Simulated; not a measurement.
# Alloy of AgGaS2 and AgInS2 (1 of 16 Ga sites exchanged), 64 atoms

How does this alloy cell relax, and what gap do PBEsol, HSE06 and r²SCAN give?

Program: an electronic-structure code, PAW, plane waves. These are calculated values, not measurements.

## Step 1: The starting cell

64 atoms (16 Ag, 15 Ga, 32 S, 1 In); a = 11.322 Å, b = 11.322 Å, c = 10.545 Å, α = 90.00°, β = 90.00°, γ = 90.00°. All atoms were shaken off their sites by about 0.02 Å along each axis.

The runs, in order: (2) PBEsol cell relaxation at the single k point (¼, ¼, ¼), on 1 × NVIDIA GB200 with 8 threads of Arm Neoverse-V2; (3) HSE06 single point at the Γ point alone, on 1 × NVIDIA GB200 with 8 threads of Arm Neoverse-V2; (4) r²SCAN single point at the Γ point alone, on 1 × NVIDIA GB200 with 8 threads of Arm Neoverse-V2.

## Step 2: Relaxing cell and atoms with PBEsol

in.yaml reads:

```yaml
crystal:
  lattice:
    - [11.322319, -0.000008, -0.000032]
    - [-0.000008, 11.322319, -0.000032]
    - [-0.000029, -0.000029, 10.545487]
  atoms:
    - { symbol: Ag, position: [0.000834, 0.997000, 0.000506] }
    - { symbol: Ag, position: [0.999746, 0.499868, 0.001986] }
    - { symbol: Ag, position: [0.500125, 0.000618, 0.003194] }
    - { symbol: Ag, position: [0.500852, 0.500236, 0.002118] }
    - { symbol: Ag, position: [0.002342, 0.251341, 0.252817] }
    - { symbol: Ag, position: [0.999288, 0.749460, 0.252128] }
    - { symbol: Ag, position: [0.497037, 0.250556, 0.253909] }
    - { symbol: Ag, position: [0.499965, 0.750760, 0.250277] }
    - { symbol: Ag, position: [0.248971, 0.999973, 0.750877] }
    - { symbol: Ag, position: [0.247919, 0.498997, 0.748508] }
    - { symbol: Ag, position: [0.751020, 0.997149, 0.749321] }
    - { symbol: Ag, position: [0.750229, 0.496805, 0.748885] }
    - { symbol: Ag, position: [0.249907, 0.251125, 0.500215] }
    - { symbol: Ag, position: [0.249323, 0.748581, 0.497621] }
    - { symbol: Ag, position: [0.753398, 0.249146, 0.495692] }
    - { symbol: Ag, position: [0.752911, 0.748937, 0.498014] }
    - { symbol: Ga, position: [0.998575, 0.003180, 0.498634] }
    - { symbol: Ga, position: [0.000974, 0.501808, 0.498069] }
    - { symbol: Ga, position: [0.499953, 0.000886, 0.503276] }
    - { symbol: Ga, position: [0.499092, 0.499111, 0.503996] }
    - { symbol: Ga, position: [0.246187, 0.002649, 0.244596] }
    - { symbol: Ga, position: [0.252023, 0.496237, 0.249515] }
    - { symbol: Ga, position: [0.749458, 0.002277, 0.248731] }
    - { symbol: Ga, position: [0.751382, 0.500010, 0.250391] }
    - { symbol: Ga, position: [0.251257, 0.250905, 0.001496] }
    - { symbol: Ga, position: [0.248897, 0.748464, 0.998812] }
    - { symbol: Ga, position: [0.748489, 0.250205, 0.000007] }
    - { symbol: Ga, position: [0.748098, 0.749945, 0.998780] }
    - { symbol: Ga, position: [0.999571, 0.249771, 0.742392] }
    - { symbol: Ga, position: [0.501427, 0.250800, 0.754515] }
    - { symbol: Ga, position: [0.499937, 0.749616, 0.749940] }
    - { symbol: S, position: [0.138039, 0.126876, 0.125245] }
    - { symbol: S, position: [0.140206, 0.625853, 0.124030] }
    - { symbol: S, position: [0.640915, 0.125776, 0.126620] }
    - { symbol: S, position: [0.638251, 0.622179, 0.125636] }
    - { symbol: S, position: [0.107716, 0.123660, 0.626123] }
    - { symbol: S, position: [0.109620, 0.624849, 0.627430] }
    - { symbol: S, position: [0.611741, 0.123051, 0.623687] }
    - { symbol: S, position: [0.609117, 0.625919, 0.623591] }
    - { symbol: S, position: [0.356031, 0.374013, 0.124991] }
    - { symbol: S, position: [0.357039, 0.875990, 0.123258] }
    - { symbol: S, position: [0.861942, 0.375578, 0.126968] }
    - { symbol: S, position: [0.859796, 0.875039, 0.123252] }
    - { symbol: S, position: [0.374285, 0.109306, 0.373090] }
    - { symbol: S, position: [0.374712, 0.610705, 0.376369] }
    - { symbol: S, position: [0.874224, 0.107748, 0.372177] }
    - { symbol: S, position: [0.877690, 0.610553, 0.374512] }
    - { symbol: S, position: [0.122528, 0.392195, 0.373695] }
    - { symbol: S, position: [0.127488, 0.886239, 0.372092] }
    - { symbol: S, position: [0.628889, 0.389506, 0.376813] }
    - { symbol: S, position: [0.623925, 0.887253, 0.376412] }
    - { symbol: S, position: [0.125800, 0.362201, 0.874803] }
    - { symbol: S, position: [0.125768, 0.859163, 0.875670] }
    - { symbol: S, position: [0.624574, 0.359813, 0.873231] }
    - { symbol: S, position: [0.622870, 0.858883, 0.875185] }
    - { symbol: S, position: [0.386589, 0.373640, 0.627065] }
    - { symbol: S, position: [0.391403, 0.874517, 0.626991] }
    - { symbol: S, position: [0.894848, 0.373294, 0.622040] }
    - { symbol: S, position: [0.888151, 0.876000, 0.624784] }
    - { symbol: S, position: [0.376671, 0.140833, 0.873769] }
    - { symbol: S, position: [0.381049, 0.641755, 0.875673] }
    - { symbol: S, position: [0.876304, 0.140188, 0.876564] }
    - { symbol: S, position: [0.874077, 0.640268, 0.874486] }
    - { symbol: In, position: [0.999582, 0.751665, 0.748654] }
  symmetry: { detect: false }
kpoints:
  mp_grid: { grid: [1, 1, 1], shift: [0.25, 0.25, 0.25] }
hamiltonian:
  xc: pbesol
scf:
  occupations: { method: fermi_dirac, width: 0.01 }
relax:
  f_tol: 0.03
  max_steps: 80
  escape_saddle: false
  adjacent_minimum: "off"
  cell: { fix: [alpha, beta, gamma] }
output:
  forces: true
  eigenvalues: true
  populations: true
```

Launch:

```
$ dft run in.yaml --threads 8 --pin off --max-ram 118750MiB --runs-dir r --events-out ev --progress --plain --backend cuda --devices 0, --max-vram 170GiB
```

Only the run's report was kept, not its log:

| item | value |
| --- | --- |
| plane waves | 26367 |
| k points | 1 |
| bands | 423 |
| electrons | 704 |
| SCF iterations of the last step | 5 |
| free energy (eV) | -210378.7695 |
| E at zero smearing (eV) | -210378.7695 |
| Fermi energy (eV) | 8.330 |
| largest force (eV/Å) | 0.030 on atom 37 |
| pressure (GPa) | -0.01 |

Wall time 7.8 s (1 × NVIDIA GB200 with 8 threads of Arm Neoverse-V2, shared host); peak host memory 2.1 GiB.

Step by step (solves on a freshly chosen basis count as rows, and their energies jump a little):

| accepted step | energy change (eV) | largest force component (eV/Å) | SCF cycles | pressure (GPa) |
| --- | --- | --- | --- | --- |
| 1 | 0.000 | 1.519 | 8 | 0.35 |
| 2 | -0.901 | 0.467 | 7 | -0.09 |
| 3 | -0.999 | 0.067 | 11 | 0.05 |
| 4 | -1.000 | 0.041 | 7 | 0.02 |
| 5 | -1.003 | 0.023 | 7 | -0.01 |
| 6 | -1.003 | 0.023 | 5 | -0.01 |

Largest shifts, less the median shift:

| atom | shift (Å) | dx | dy | dz |
| --- | --- | --- | --- | --- |
| S37 | 0.184 | 0.091 | -0.092 | -0.130 |
| S53 | 0.164 | 0.073 | 0.102 | 0.106 |
| S63 | 0.155 | -0.067 | -0.085 | 0.111 |
| S59 | 0.140 | -0.069 | 0.074 | -0.097 |
| Ag1 | 0.117 | -0.045 | 0.074 | 0.079 |
| S41 | 0.098 | 0.069 | -0.014 | 0.069 |
| Ag11 | 0.096 | -0.025 | 0.072 | 0.058 |
| Ag8 | 0.095 | 0.013 | -0.001 | 0.094 |

|  | before | after | change |
| --- | --- | --- | --- |
| a (Å) | 11.322 | 11.321 | -0.01 % |
| b (Å) | 11.322 | 11.322 | -0.01 % |
| c (Å) | 10.545 | 10.551 | +0.05 % |
| volume (Å³/atom) | 21.123 | 21.130 | +0.03 % |

Bonds in the relaxed cell, counted within a distance cut:

| pair | count | mean (Å) | spread (Å) | least | most |
| --- | --- | --- | --- | --- | --- |
| Ag–S | 64 | 2.502 | 0.013 | 2.474 | 2.522 |
| Ga–S | 60 | 2.290 | 0.006 | 2.271 | 2.301 |
| In–S | 4 | 2.461 | 0.003 | 2.456 | 2.464 |

Spacing of the frontier levels at the single k point (¼, ¼, ¼): 1.84 eV (7.412 to 9.248 eV).

## Step 3: HSE06 single point

in.yaml reads:

```yaml
crystal:
  lattice:
    - [11.320661, -0.000008, -0.000032]
    - [-0.000008, 11.321743, -0.000032]
    - [-0.000029, -0.000029, 10.551039]
  atoms:
    - { symbol: Ag, position: [0.996561, 0.003231, 0.007237] }
    - { symbol: Ag, position: [0.004292, 0.498581, 0.006240] }
    - { symbol: Ag, position: [0.500614, 0.999635, 0.000688] }
    - { symbol: Ag, position: [0.500937, 0.501192, 0.000176] }
    - { symbol: Ag, position: [0.000184, 0.250784, 0.245105] }
    - { symbol: Ag, position: [0.000806, 0.750844, 0.251414] }
    - { symbol: Ag, position: [0.500420, 0.250676, 0.251828] }
    - { symbol: Ag, position: [0.500866, 0.750350, 0.258360] }
    - { symbol: Ag, position: [0.253655, 0.002584, 0.748815] }
    - { symbol: Ag, position: [0.252479, 0.498307, 0.754026] }
    - { symbol: Ag, position: [0.748502, 0.003236, 0.754024] }
    - { symbol: Ag, position: [0.748600, 0.498732, 0.748607] }
    - { symbol: Ag, position: [0.250111, 0.250196, 0.502906] }
    - { symbol: Ag, position: [0.252762, 0.753998, 0.496384] }
    - { symbol: Ag, position: [0.751343, 0.250382, 0.502775] }
    - { symbol: Ag, position: [0.748979, 0.745666, 0.496407] }
    - { symbol: Ga, position: [0.997270, 0.003891, 0.495053] }
    - { symbol: Ga, position: [0.002060, 0.495907, 0.494770] }
    - { symbol: Ga, position: [0.499990, 0.001229, 0.499383] }
    - { symbol: Ga, position: [0.499521, 0.498663, 0.499380] }
    - { symbol: Ga, position: [0.251329, 0.000372, 0.249929] }
    - { symbol: Ga, position: [0.251238, 0.498098, 0.248163] }
    - { symbol: Ga, position: [0.748951, 0.000915, 0.248307] }
    - { symbol: Ga, position: [0.748741, 0.498608, 0.249589] }
    - { symbol: Ga, position: [0.250901, 0.249704, 0.998538] }
    - { symbol: Ga, position: [0.253752, 0.752012, 0.003473] }
    - { symbol: Ga, position: [0.748268, 0.250083, 0.998655] }
    - { symbol: Ga, position: [0.745813, 0.747877, 0.003042] }
    - { symbol: Ga, position: [0.000121, 0.249478, 0.749119] }
    - { symbol: Ga, position: [0.500030, 0.249739, 0.749134] }
    - { symbol: Ga, position: [0.500026, 0.749568, 0.749043] }
    - { symbol: S, position: [0.143132, 0.124991, 0.124475] }
    - { symbol: S, position: [0.142838, 0.625786, 0.126153] }
    - { symbol: S, position: [0.639269, 0.125241, 0.123757] }
    - { symbol: S, position: [0.636964, 0.624372, 0.128853] }
    - { symbol: S, position: [0.107835, 0.123392, 0.624203] }
    - { symbol: S, position: [0.117382, 0.616428, 0.614319] }
    - { symbol: S, position: [0.608635, 0.125085, 0.624483] }
    - { symbol: S, position: [0.608060, 0.623703, 0.623573] }
    - { symbol: S, position: [0.360156, 0.373713, 0.122902] }
    - { symbol: S, position: [0.362824, 0.874513, 0.129032] }
    - { symbol: S, position: [0.856531, 0.374229, 0.123523] }
    - { symbol: S, position: [0.856607, 0.873057, 0.125665] }
    - { symbol: S, position: [0.374220, 0.109768, 0.375298] }
    - { symbol: S, position: [0.374178, 0.606467, 0.374649] }
    - { symbol: S, position: [0.873251, 0.112634, 0.370051] }
    - { symbol: S, position: [0.875622, 0.606379, 0.372507] }
    - { symbol: S, position: [0.126169, 0.386472, 0.370359] }
    - { symbol: S, position: [0.123813, 0.892688, 0.373750] }
    - { symbol: S, position: [0.625039, 0.389444, 0.375760] }
    - { symbol: S, position: [0.625392, 0.892911, 0.375560] }
    - { symbol: S, position: [0.124183, 0.357920, 0.874993] }
    - { symbol: S, position: [0.131951, 0.867883, 0.884930] }
    - { symbol: S, position: [0.623251, 0.358784, 0.874033] }
    - { symbol: S, position: [0.624443, 0.857769, 0.874450] }
    - { symbol: S, position: [0.390793, 0.374072, 0.624934] }
    - { symbol: S, position: [0.391522, 0.874940, 0.623643] }
    - { symbol: S, position: [0.891888, 0.375129, 0.624195] }
    - { symbol: S, position: [0.881773, 0.882233, 0.614776] }
    - { symbol: S, position: [0.376230, 0.140692, 0.874696] }
    - { symbol: S, position: [0.374653, 0.641505, 0.875034] }
    - { symbol: S, position: [0.874777, 0.141396, 0.875568] }
    - { symbol: S, position: [0.867835, 0.632491, 0.884184] }
    - { symbol: In, position: [0.000686, 0.750298, 0.749247] }
kpoints:
  mp_grid: { grid: [1, 1, 1] }
hamiltonian:
  xc: hse06
scf:
  occupations: { method: fermi_dirac, width: 0.01 }
output:
  forces: true
  eigenvalues: true
  populations: true
  eigenstates: { kpoints: [[0, 0, 0]], e_range: [-6.0, 6.0], localisation: true }
```

Launch:

```
$ dft run in.yaml --threads 8 --pin off --max-ram 118750MiB --runs-dir r --events-out ev --progress --plain --backend cuda --devices 0, --max-vram 170GiB
```

The log of this run was not kept. Its report gave:

| item | value |
| --- | --- |
| plane waves | 26367 |
| k points | 1 |
| bands | 423 |
| electrons | 704 |
| SCF iterations | 18 |
| outer exchange loops | 2 |
| free energy (eV) | -212773.7733 |
| E at zero smearing (eV) | -212773.7733 |
| Fermi energy (eV) | 8.045 |
| largest force (eV/Å) | 0.516 on atom 61 |

Run time: 24 s. Hardware: 1 × NVIDIA GB200 with 8 threads of Arm Neoverse-V2, shared host; peak host memory 4.6 GiB.

Spacing of the frontier levels at the Γ point alone: 2.15 eV (6.972 to 9.118 eV).

The states next to the gap (eigenstates.tsv), from the top filled level:

| level (eV) | spin | filling | atoms sharing it | main element | its share | largest atom |
| --- | --- | --- | --- | --- | --- | --- |
| -0.36 | both | 2.00 | 32.6 | S | 0.61 | – |
| -0.36 | both | 2.00 | 32.4 | S | 0.61 | – |
| -0.34 | both | 2.00 | 28.1 | S | 0.61 | – |
| -0.30 | both | 2.00 | 27.1 | S | 0.61 | – |
| -0.25 | both | 2.00 | 52.5 | S | 0.64 | – |
| -0.23 | both | 2.00 | 52.6 | S | 0.64 | – |
| 0.00 | both | 2.00 | 52.6 | S | 0.66 | – |
| 2.15 | both | 0.00 | 61.9 | S | 0.43 | – |

The largest force by HSE06 is 0.52 eV/Å, on S61: the geometry is not this level's minimum.

## Step 4: r²SCAN single point

in.yaml: that of step 3 with these lines changed.

```diff
@@ -73,3 +73,3 @@
 hamiltonian:
-  xc: hse06
+  xc: r2scan
 scf:
```

Launch:

```
$ dft run in.yaml --threads 8 --pin off --max-ram 118750MiB --runs-dir r --events-out ev --progress --plain --backend cuda --devices 0, --max-vram 170GiB
```

Only the run's report was kept, not its log:

| item | value |
| --- | --- |
| plane waves | 34287 |
| k points | 1 |
| bands | 423 |
| electrons | 704 |
| SCF iterations | 9 |
| free energy (eV) | -213153.5868 |
| E at zero smearing (eV) | -213153.5868 |
| Fermi energy (eV) | 8.183 |
| largest force (eV/Å) | 0.480 on atom 61 |

Wall time 4.5 s (1 × NVIDIA GB200 with 8 threads of Arm Neoverse-V2, shared host); peak host memory 3.8 GiB.

Spacing of the frontier levels at the Γ point alone: 1.45 eV (7.460 to 8.905 eV).

The states next to the gap (eigenstates.tsv), from the top filled level:

| level (eV) | spin | filling | atoms sharing it | main element | its share | largest atom |
| --- | --- | --- | --- | --- | --- | --- |
| -0.32 | both | 2.00 | 33.6 | S | 0.56 | – |
| -0.32 | both | 2.00 | 33.0 | S | 0.56 | – |
| -0.30 | both | 2.00 | 26.9 | S | 0.56 | – |
| -0.26 | both | 2.00 | 48.4 | S | 0.60 | – |
| -0.26 | both | 2.00 | 26.1 | S | 0.56 | – |
| -0.24 | both | 2.00 | 50.2 | S | 0.59 | – |
| 0.00 | both | 2.00 | 52.5 | S | 0.61 | – |
| 1.45 | both | 0.00 | 61.7 | S | 0.42 | – |

On these atoms r²SCAN leaves forces up to 0.48 eV/Å (on S61), as they were relaxed at another level of theory (and may have been on other k points).

## Step 5: Outcome

| level | time | k points | top filled to lowest empty (eV) |
| --- | --- | --- | --- |
| PBEsol, relaxation | 7.8 s (GPU) | (¼, ¼, ¼) | 1.84 |
| HSE06 | 24 s (GPU) | Γ | 2.15 |
| r²SCAN | 4.5 s (GPU) | Γ | 1.45 |

```
     quantity                                                                         value
   relaxation                                              6 recorded steps, 1.00 eV gained
largest shift                                                                  0.18 Å (S37)
 relaxed cell  a = 11.321 Å, b = 11.322 Å, c = 10.551 Å, α = 90.00°, β = 90.00°, γ = 90.00°
   mean bonds                                          Ag–S 2.502, Ga–S 2.290, In–S 2.461 Å
```

The relaxation lowers the energy by 1.00 eV; the largest shift is 0.18 Å (S37), while the volume changes by +0.0 %. The mean lengths of the listed bonds run from Ga–S 2.29 Å to Ag–S 2.50 Å. At the same k points, r²SCAN gives a spacing 0.70 eV smaller than the 2.15 eV of HSE06. The relaxation ran on other k points, so part of any difference from the later rows can come from the mesh. The price of HSE06 is about 5.3 times the time of r²SCAN here. With one k point the spacing samples only the states that fold onto it, so it can exceed the gap over the zone.
